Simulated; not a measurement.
# La: what a guessed cell relaxes into

The task: take a trial cell of La to zero force and stress.

Computed with an electronic-structure code (DFT PBE, scalar-relativistic, plane waves, PAW, unless a step's input says otherwise).

**1. The starting structure**

It takes space group Pm-3m (No. 221, cubic). Conventional cell: a = 4.760 Å, b = 4.760 Å, c = 4.760 Å, α = 90.00°, β = 90.00°, γ = 90.00°. Around La (site symmetry 4/mmm) lie 8 La at 3.37 Å.

As a file:

```
CELL_PARAMETERS angstrom
4.75995 0.00000 0.00000
0.00000 4.75995 0.00000
0.00000 0.00000 4.75995
ATOMIC_POSITIONS crystal
La 0.00000 0.50000 0.50000
La 0.50000 0.00000 0.50000
La 0.50000 0.50000 0.00000
```

A structure generator made this guess: random cell by space group and Wyckoff sites (Pm-3m, No. 221). Lengths come from tabulated atomic sizes and are only a guess.

**2. The guess as it stands, on a coarse mesh**

Contents of input.yaml:

```yaml
crystal:
  lattice:
    - [4.75995344, 0.0, 0.0]
    - [0.0, 4.75995344, 0.0]
    - [0.0, 0.0, 4.75995344]
  atoms:
    - { symbol: La, position: [0.0, 0.5, 0.5] }
    - { symbol: La, position: [0.5, 0.0, 0.5] }
    - { symbol: La, position: [0.5, 0.5, 0.0] }
basis:
  ecutwfc: 420
kpoints:
  mp_grid: { grid: [4, 4, 4] }
hamiltonian:
  xc: pbe
scf:
  occupations: { method: gaussian, width: 0.1 }
  lower_state_search: "off"
output:
  forces: true
  stress: true
  eigenvalues: true
```

Launch:

```console
$ dft run input.yaml --threads 1 --pin off --max-ram 2048MiB --backend cpu --events-out ev --progress --plain --runs-dir out
```

The program printed, shortened:

```text
Warning: RAYON_NUM_THREADS=1 ignored (pool sized by the plan → 1); use --threads N
[...]
Pseudopotentials: kind: paw
Pseudopotential: La, paw, valence charge 11, recommended cutoff 420 eV (normal), La.paw
Functional definition: PBE
[...]
Crystal: 3 atoms, lattice volume = 107.847 Å³
Basis set: ecut = 420 eV, 2103 PW (Γ), exchange–correlation on 64×64×64 points (8 copies of the dense FFT grid, shifted against one another)
Bands: 21, of which v1, the nominal top of the filled ones, is band 17 counted from 1 (16 counted from 0)
Symmetry: 48 space group operations
Space group: Pm-3m (ITA 221), of the structure as read, at distance tolerance 4.8e-5 Å
k-points: 10 of 64
[...]
SCF iter   1: F=—  HF=-18748.361228 eV  |F-HF|=—  |Δ(HF+E_count)|=         —  Δρ=4.43e-3  dr2=6.14e-2  ethr=1.77e-3  ⟨swp⟩=5.3  Hψ=1060  notcnv=0
[...]
SCF iter   7: F=-18748.350242 eV  HF=-18748.350242 eV  |F-HF|=3.89e-9  |Δ(HF+E_count)|=   5.73e-8  Δρ=3.52e-6  dr2=9.91e-9  ethr=3.03e-10  ⟨swp⟩=9.9  Hψ=1094  notcnv=0
[...]
SCF converged after 7 iterations
Free energy (F): -18748.350242 eV
[...]
E sigma→0 (E₀):  -18748.327080 eV
Entropy (-TS):   -0.046323 eV (-15.441 meV/atom)
Fermi energy:    10.989389 eV
[...]
--- Forces (eV/Å), atoms counted from 1 ---
  atom   1  La     0.00000000     0.00000000    -0.00000000
  atom   2  La     0.00000000    -0.00000000     0.00000000
  atom   3  La     0.00000000    -0.00000000    -0.00000000
[...]
--- Stress (GPa, compression-positive) ---
        3.694307       0.000000       0.000000
        0.000000       3.694307       0.000000
        0.000000       0.000000       3.694307
  P = ⅓ Tr σ = 3.6943 GPa (36.943 kbar)
--- Band table (eV; the first three rows and the last of 10) ---
  k-point 0: bands = ["-21.6934", "-21.0693", "-21.0693", "-6.2001", "-6.2001", "-6.2001", "-4.8647", "-4.8647", "-4.8647", "-4.1204", "-4.1204", "-4.1204", "8.1605", "8.5783", "10.0217", "10.0217", "10.0217", "10.1823", "10.1823", "12.6230", "13.0815"]
[...]
```

Wall time 1.6 s (1 thread of Intel Xeon 6975P-C (Granite Rapids), shared host); peak memory 0.39 GiB.

The probe gives pressure 3.7 GPa, largest force 0.00 eV/Å, gap on this mesh none (metal). A cheap, loose relaxation comes first.

**3. Rough relaxation on the coarse mesh**

input.yaml: that of step 2 with these lines changed.

```diff
@@ -22 +22,6 @@
   eigenvalues: true
+relax:
+  adjacent_minimum: "off"
+  f_tol: 0.04
+  max_steps: 70
+  cell: { stress_tol: 0.4 }
```

Launch:

```console
$ dft run input.yaml --threads 1 --pin off --max-ram 2048MiB --backend cpu --events-out ev --progress --plain --runs-dir out
```

The program printed:

```text
Warning: RAYON_NUM_THREADS=1 ignored (pool sized by the plan → 1); use --threads N
Engine: dft, x86_64-unknown-linux-gnu
[... 3 set-up lines as earlier in the session ...]
  parameter kappa = 0.804
  parameter beta = 0.06672455060314922
  exchange = pbe_x(kappa = kappa, mu = beta*pi^2/3)
  correlation = pbe_c(beta = beta)
Crystal: 3 atoms, lattice volume = 107.847 Å³
Basis set: ecut = 420 eV, 2103 PW (Γ), exchange–correlation on 64×64×64 points (8 copies of the dense FFT grid, shifted against one another)
Bands: 21, of which v1, the nominal top of the filled ones, is band 17 counted from 1 (16 counted from 0)
[... 2 set-up lines as earlier in the session ...]
k-points: 10 of 64
Non-local potential: La, projectors of the file, l = 0: 3, l = 1: 2, l = 2: 2, l = 3: 3
PAW form: soft (Blöchl's): semilocal exchange-correlation on the pseudo side does not see the compensation charge
PAW one-centre angular grid: La, 590 points (default); XC on 64 Gauss nodes
Initial density: superposition of atomic densities (neutral atoms: chi_scale 0, normalization atom), corrected by the library's trained network
Initial wavefunctions: pseudopotential atomic-orbital guess
Functional: x = pbe(κ = 0.804, μ = 0.2195149727645171), c = pbe(β = 0.06672455060314922)
SCF iter   1: F=—  HF=-18748.361228 eV  |F-HF|=—  |Δ(HF+E_count)|=         —  Δρ=4.43e-3  dr2=6.14e-2  ethr=1.77e-3  ⟨swp⟩=5.3  Hψ=1060  notcnv=0
preconditioner: auto → Kerker (q_TF=auto, 2.240 Å⁻¹)  [metal: Δε(μ)=0.024 eV  Ē_g=11.912 eV  σ=0.100 eV  W_gap=0.13  n_scr=18 (ndim 8)  ℏωp=18.6 eV  f_vac=0.000  D(μ)=10.01/eV (n_scr^D=122)]
SCF iter   2: F=—  HF=-18748.352533 eV  |F-HF|=—  |Δ(HF+E_count)|=   8.69e-3  Δρ=2.49e-3  dr2=1.81e-2  ethr=1.86e-4  ⟨swp⟩=1.8  Hψ=299  notcnv=0  defer=1
SCF iter   3: F=—  HF=-18748.350044 eV  |F-HF|=—  |Δ(HF+E_count)|=   2.49e-3  Δρ=6.32e-4  dr2=7.64e-4  ethr=5.49e-5  ⟨swp⟩=2.3  Hψ=295  notcnv=0  defer=1
SCF iter   4: F=—  HF=-18748.350065 eV  |F-HF|=—  |Δ(HF+E_count)|=   2.09e-5  Δρ=1.85e-4  dr2=9.18e-5  ethr=2.31e-6  ⟨swp⟩=2.0  Hψ=308  notcnv=0  defer=1
SCF iter   5: F=—  HF=-18748.350242 eV  |F-HF|=—  |Δ(HF+E_count)|=   1.77e-4  Δρ=7.65e-5  dr2=1.10e-5  ethr=2.78e-7  ⟨swp⟩=1.5  Hψ=217  notcnv=0  defer=1
SCF iter   6: F=—  HF=-18748.350241 eV  |F-HF|=—  |Δ(HF+E_count)|=   3.29e-7  Δρ=1.59e-5  dr2=2.48e-7  ethr=3.35e-8  ⟨swp⟩=2.0  Hψ=279  notcnv=0  defer=1
SCF iter   7: F=-18748.350242 eV  HF=-18748.350242 eV  |F-HF|=3.89e-9  |Δ(HF+E_count)|=   5.73e-8  Δρ=3.52e-6  dr2=9.91e-9  ethr=3.03e-10  ⟨swp⟩=9.9  Hψ=1094  notcnv=0
SCF 1 converged in 7 iterations: F = -18748.350242 eV  dr2 = 9.91e-9
relax step   1: F+E_penalty+E_count = -18748.35024151 eV  Δ(F+E_penalty+E_count) = +0.000e0 eV  max|allowed force component| = 6.574e-30 eV/Å  Δτ_max = 0.0000 Å  P = +3.694 GPa  Ω = 107.847 Å³  (7 SCF iters, dr2 threshold 1.00e-7 eV, accepted)
Crystal: 3 atoms, lattice volume = 120.780 Å³
Basis set: ecut = 420 eV, 2373 PW (Γ), exchange–correlation on 64×64×64 points (8 copies of the dense FFT grid, shifted against one another)
Initial density: handed on by an earlier stage of this run
Initial wavefunctions: those handed on with the density
iter 1 solved again at ethr=3.40e-4 eV; its pass at ethr=3.10e-3 eV (dr2=1.12e-1 eV) is discarded
SCF iter   1: F=—  HF=-18748.561144 eV  |F-HF|=—  |Δ(HF+E_count)|=         —  Δρ=6.16e-3  dr2=1.14e-1  ethr=3.40e-4  ⟨swp⟩=1.2  Hψ=1730  notcnv=0
preconditioner: auto → Kerker (q_TF=auto, 2.198 Å⁻¹)  [metal: Δε(μ)=0.046 eV  Ē_g=11.865 eV  σ=0.100 eV  W_gap=0.24  n_scr=18 (ndim 8)  ℏωp=17.5 eV  f_vac=0.000  D(μ)=7.16/eV (n_scr^D=80)]
SCF iter   2: F=—  HF=-18748.540467 eV  |F-HF|=—  |Δ(HF+E_count)|=   2.07e-2  Δρ=3.66e-3  dr2=4.90e-2  ethr=3.40e-4  ⟨swp⟩=2.3  Hψ=251  notcnv=0
SCF iter   3: F=—  HF=-18748.527232 eV  |F-HF|=—  |Δ(HF+E_count)|=   1.32e-2  Δρ=8.12e-4  dr2=1.98e-3  ethr=1.48e-4  ⟨swp⟩=2.6  Hψ=309  notcnv=0
SCF iter   4: F=—  HF=-18748.526942 eV  |F-HF|=—  |Δ(HF+E_count)|=   2.90e-4  Δρ=2.61e-4  dr2=2.34e-4  ethr=5.99e-6  ⟨swp⟩=2.3  Hψ=349  notcnv=0
SCF iter   5: F=—  HF=-18748.527336 eV  |F-HF|=—  |Δ(HF+E_count)|=   3.94e-4  Δρ=7.72e-5  dr2=1.55e-5  ethr=7.09e-7  ⟨swp⟩=1.9  Hψ=288  notcnv=0
SCF iter   6: F=—  HF=-18748.527338 eV  |F-HF|=—  |Δ(HF+E_count)|=   2.20e-6  Δρ=1.75e-5  dr2=4.50e-7  ethr=4.71e-8  ⟨swp⟩=2.0  Hψ=248  notcnv=0
SCF iter   7: F=-18748.527339 eV  HF=-18748.527339 eV  |F-HF|=5.89e-10  |Δ(HF+E_count)|=   2.73e-7  Δρ=4.06e-6  dr2=2.33e-8  ethr=9.09e-10  ⟨swp⟩=9.9  Hψ=1408  notcnv=0
SCF 2 converged in 7 iterations: F = -18748.527339 eV  dr2 = 2.33e-8
relax step   2: F+E_penalty+E_count = -18748.52733861 eV  Δ(F+E_penalty+E_count) = -1.771e-1 eV  max|allowed force component| = 2.060e-30 eV/Å  Δτ_max = 0.0000 Å  P = +0.893 GPa  Ω = 120.780 Å³  energy of the carried Pulay correction = -3.644e-4 eV  (7 SCF iters, dr2 threshold 3.00e-7 eV, accepted)
Crystal: 3 atoms, lattice volume = 125.572 Å³
Basis set: ecut = 420 eV, 2517 PW (Γ), exchange–correlation on 64×64×64 points (8 copies of the dense FFT grid, shifted against one another)
iter 1 solved again at ethr=3.37e-5 eV; its pass at ethr=3.10e-3 eV (dr2=1.11e-2 eV) is discarded
SCF iter   1: F=—  HF=-18748.544379 eV  |F-HF|=—  |Δ(HF+E_count)|=         —  Δρ=1.88e-3  dr2=1.07e-2  ethr=3.37e-5  ⟨swp⟩=2.3  Hψ=1733  notcnv=0
preconditioner: auto → Kerker (q_TF=auto, 2.184 Å⁻¹)  [metal: Δε(μ)=0.055 eV  Ē_g=1.444 eV  σ=0.100 eV  W_gap=0.30  n_scr=26 (ndim 8)  ℏωp=9.9 eV  f_vac=0.000  D(μ)=7.35/eV (n_scr^D=80)]
SCF iter   2: F=—  HF=-18748.542389 eV  |F-HF|=—  |Δ(HF+E_count)|=   1.99e-3  Δρ=1.08e-3  dr2=4.36e-3  ethr=3.25e-5  ⟨swp⟩=1.0  Hψ=210  notcnv=0
SCF iter   3: F=—  HF=-18748.541199 eV  |F-HF|=—  |Δ(HF+E_count)|=   1.19e-3  Δρ=2.24e-4  dr2=1.69e-4  ethr=1.32e-5  ⟨swp⟩=2.3  Hψ=288  notcnv=0
SCF iter   4: F=—  HF=-18748.541584 eV  |F-HF|=—  |Δ(HF+E_count)|=   3.85e-4  Δρ=6.63e-5  dr2=1.48e-5  ethr=5.11e-7  ⟨swp⟩=2.0  Hψ=249  notcnv=0
SCF iter   5: F=—  HF=-18748.541584 eV  |F-HF|=—  |Δ(HF+E_count)|=   4.41e-7  Δρ=2.10e-5  dr2=1.29e-6  ethr=4.47e-8  ⟨swp⟩=2.2  Hψ=286  notcnv=0
SCF iter   6: F=-18748.541584 eV  HF=-18748.541584 eV  |F-HF|=1.69e-8  |Δ(HF+E_count)|=   1.25e-7  Δρ=6.23e-6  dr2=6.96e-8  ethr=9.09e-10  ⟨swp⟩=10.1  Hψ=1474  notcnv=0
SCF 3 converged in 6 iterations: F = -18748.541584 eV  dr2 = 6.96e-8
relax step   3: F+E_penalty+E_count = -18748.54158366 eV  Δ(F+E_penalty+E_count) = -1.425e-2 eV  max|allowed force component| = 5.522e-30 eV/Å  Δτ_max = 0.0000 Å  P = +0.080 GPa  Ω = 125.572 Å³  energy of the carried Pulay correction = -4.892e-4 eV  (6 SCF iters, dr2 threshold 3.00e-7 eV, accepted)
Basis set: ecut = 420 eV, 2517 PW (Γ), exchange–correlation on 72×72×72 points (8 copies of the dense FFT grid, shifted against one another)
Initial wavefunctions: pseudopotential atomic-orbital guess (no wavefunctions were taken with the density)
iter 1 solved again at ethr=9.18e-8 eV; its pass at ethr=3.10e-3 eV (dr2=3.03e-5 eV) is discarded
SCF iter   1: F=—  HF=-18748.542635 eV  |F-HF|=—  |Δ(HF+E_count)|=         —  Δρ=7.22e-5  dr2=7.74e-7  ethr=9.18e-8  ⟨swp⟩=5.1  Hψ=1789  notcnv=0
preconditioner: auto → Kerker (q_TF=auto, 2.184 Å⁻¹)  [metal: Δε(μ)=0.033 eV  Ē_g=1.456 eV  σ=0.100 eV  W_gap=0.18  n_scr=26 (ndim 8)  ℏωp=9.9 eV  f_vac=0.000  D(μ)=7.45/eV (n_scr^D=80)]
SCF iter   2: F=—  HF=-18748.542684 eV  |F-HF|=—  |Δ(HF+E_count)|=   4.86e-5  Δρ=3.86e-5  dr2=2.53e-7  ethr=2.34e-9  ⟨swp⟩=2.5  Hψ=377  notcnv=0
SCF iter   3: F=—  HF=-18748.542684 eV  |F-HF|=—  |Δ(HF+E_count)|=   8.26e-7  Δρ=1.85e-6  dr2=8.92e-9  ethr=7.68e-10  ⟨swp⟩=2.0  Hψ=373  notcnv=0
SCF iter   4: F=—  HF=-18748.542684 eV  |F-HF|=—  |Δ(HF+E_count)|=   1.98e-9  Δρ=9.54e-7  dr2=2.88e-9  ethr=5.82e-12  ⟨swp⟩=6.5  Hψ=885  notcnv=0
SCF iter   5: F=-18748.542684 eV  HF=-18748.542684 eV  |F-HF|=1.09e-11  |Δ(HF+E_count)|=  5.13e-10  Δρ=2.17e-7  dr2=1.46e-10  ethr=5.82e-12  ⟨swp⟩=4.3  Hψ=753  notcnv=0
SCF 4 converged in 5 iterations: F = -18748.542684 eV  dr2 = 1.46e-10
relax step   4: F+E_penalty+E_count = -18748.54268441 eV  Δ(F+E_penalty+E_count) = -1.101e-3 eV  max|allowed force component| = 1.682e-30 eV/Å  Δτ_max = 0.0000 Å  P = +0.103 GPa  Ω = 125.572 Å³  stress off target by 1.03e-1 GPa  SCF on the basis re-selected at this cell (its energy is not comparable with the rows above)  (5 SCF iters)
basis re-selected at this cell: Δ(F+E_penalty+E_count) = -1.101e-3 eV, ΔP = +0.023 GPa vs the last step (what re-selecting the basis moved, of the pressure what is left beyond the Pulay correction that the steps carried, after the strain that the cell walked since its last selection, with what the two solves' SCF thresholds leave and, on support functions, any second-order correction that the steps lacked; it is no measure of the basis error at this ecutwfc). The dense FFT grid was sized anew with the basis: this SCF ran on 36×36×36 points, the steps before it on 32×32×32, so part of this shift can come from that change (see relax.cell in the input reference). This SCF's stress stands 1.03e-1 GPa from its target on what of the cell is left free (relax.cell.stress_tol is 4.00e-1 GPa) and its largest allowed force component is 1.68e-30 eV/Å (relax.f_tol is 4.00e-2 eV/Å): within both
SCF converged after 5 iterations
Free energy (F): -18748.542684 eV
Harris-Foulkes:  -18748.542684 eV  (|F-HF|=1.09e-11)
Internal energy: -18748.505444 eV  (E = F + TS)
E sigma→0 (E₀):  -18748.524064 eV
Entropy (-TS):   -0.037241 eV (-12.414 meV/atom)
Fermi energy:    9.215817 eV
--- Per-component energies (eV) ---
  E_band       = -192.438340
  E_kinetic    = 580.649604
  E_local      = -1291.432283  (includes V_loc(G=0)·N_el)
  E_nonlocal   = 283.246905
  E_hartree    = 432.322181
  E_xc         = -417.476831
  E_vxc        = -442.091817  (∫ρ·V_xc dr)
  E_paw        = -16246.945875  (= ΣΔE_a)
  E_vpaw       = -187.455366  (= ΣTr[D̂ρ^β])
  E_aug_tail   = -0.000000  (compensation charges beyond the density's cutoff)
  E_ewald      = -2088.869143
  E_smearing   = -0.037241  (= −TS)
  E_closure    = 0.000000  (closes the sum)
  Σ components = -18748.542684   (vs F -18748.542684, Δ=0.00e0)
--- Forces (eV/Å), atoms counted from 1 ---
  atom   1  La     0.00000000    -0.00000000     0.00000000
  atom   2  La    -0.00000000     0.00000000     0.00000000
  atom   3  La     0.00000000    -0.00000000     0.00000000
  max |Σ_I F_I| component: 4.42e-30 eV/Å
--- Stress (GPa, compression-positive) ---
        0.102519      -0.000000       0.000000
       -0.000000       0.102519       0.000000
        0.000000       0.000000       0.102519
  P = ⅓ Tr σ = 0.1025 GPa (1.025 kbar)
--- Band table (eV; the first three rows and the last of 10) ---
  k-point 0: bands = ["-23.6515", "-23.2910", "-23.2910", "-7.9036", "-7.9036", "-7.9036", "-7.0160", "-7.0160", "-7.0160", "-6.4894", "-6.4894", "-6.4894", "6.4833", "6.9674", "8.4467", "8.4467", "8.4467", "8.5191", "8.5191", "10.6298", "10.9547"]
  k-point 1: bands = ["-23.6068", "-23.3380", "-23.2902", "-7.7996", "-7.7996", "-7.7355", "-7.0697", "-7.0697", "-7.0410", "-6.7400", "-6.5708", "-6.5708", "7.1200", "7.4407", "8.5679", "8.6203", "8.9398", "8.9398", "9.1069", "10.5260", "10.7908"]
  k-point 2: bands = ["-23.5337", "-23.4134", "-23.2895", "-7.6526", "-7.6526", "-7.3444", "-7.2111", "-7.1750", "-7.1750", "-7.0657", "-6.6432", "-6.6432", "7.9395", "8.2006", "8.7134", "8.7410", "9.7833", "9.7833", "10.0302", "10.3745", "10.3852"]
  k-point 9: bands = ["-23.4090", "-23.4090", "-23.4090", "-8.3937", "-7.8023", "-7.8023", "-7.8023", "-6.5335", "-6.5335", "-6.5335", "-6.5130", "-6.5130", "7.6224", "8.2515", "8.2515", "8.2515", "10.4566", "10.6653", "10.6653", "10.6653", "10.6675"]
--- Relaxed structure (3 steps of the walk, 3 accepted, 1 SCFs on fresh bases) ---
  F+E_penalty+E_count = -18748.54268441 eV   max|allowed force component| = 1.682e-30 eV/Å   (the final SCF, on the basis selected at the relaxed cell)
  cell:  # Å, volume = 125.5723 Å³
    - [5.007618472999323, -1.364200377274292e-33, -3.0814879110195767e-33]
    - [1.765435782354966e-34, 5.007618472999323, -2.5679065925163143e-34]
    - [-1.5407439555097887e-33, -2.5679065925163143e-34, 5.007618472999323]
  atoms:
    - { symbol: La, position: [1.0396257144890114e-35, 0.5, 0.5] }
    - { symbol: La, position: [0.5, -2.5288193055098166e-36, 0.5] }
    - { symbol: La, position: [0.5, 0.5, 5.619598456693233e-37] }
```

Run time: 4.8 s. Hardware: 1 thread of Intel Xeon 6975P-C (Granite Rapids), shared host; peak memory 0.43 GiB.

Relaxation path:

```
step  energy from step 1 (eV/cell)  largest force component (eV/Å)  pressure (GPa)  volume (Å³)
   1                        0.0000                          0.0000            3.69       107.85
   2                       -0.1771                          0.0000            0.89       120.78
   3                       -0.1913                          0.0000            0.08       125.57
   4                       -0.1924                          0.0000            0.10       125.57
```

Step 1 is the start. Step 4 repeats the geometry before it on a plane-wave basis chosen anew for that cell, so its energy need not be comparable with the rows above.

|  | before | after | change |
| --- | --- | --- | --- |
| a (Å) | 4.760 | 5.008 | +5.2 % |
| b (Å) | 4.760 | 5.008 | +5.2 % |
| c (Å) | 4.760 | 5.008 | +5.2 % |
| volume (Å³/atom) | 35.95 | 41.86 | +16.4 % |
| shortest distance (Å) | 3.366 | 3.541 | +5.2 % |
| space group (0.01 Å) | Pm-3m | Pm-3m | same |

The run keeps the 48 symmetry operations of the start, so it could not have lowered the symmetry.

(Continued in part 2 of 2.)
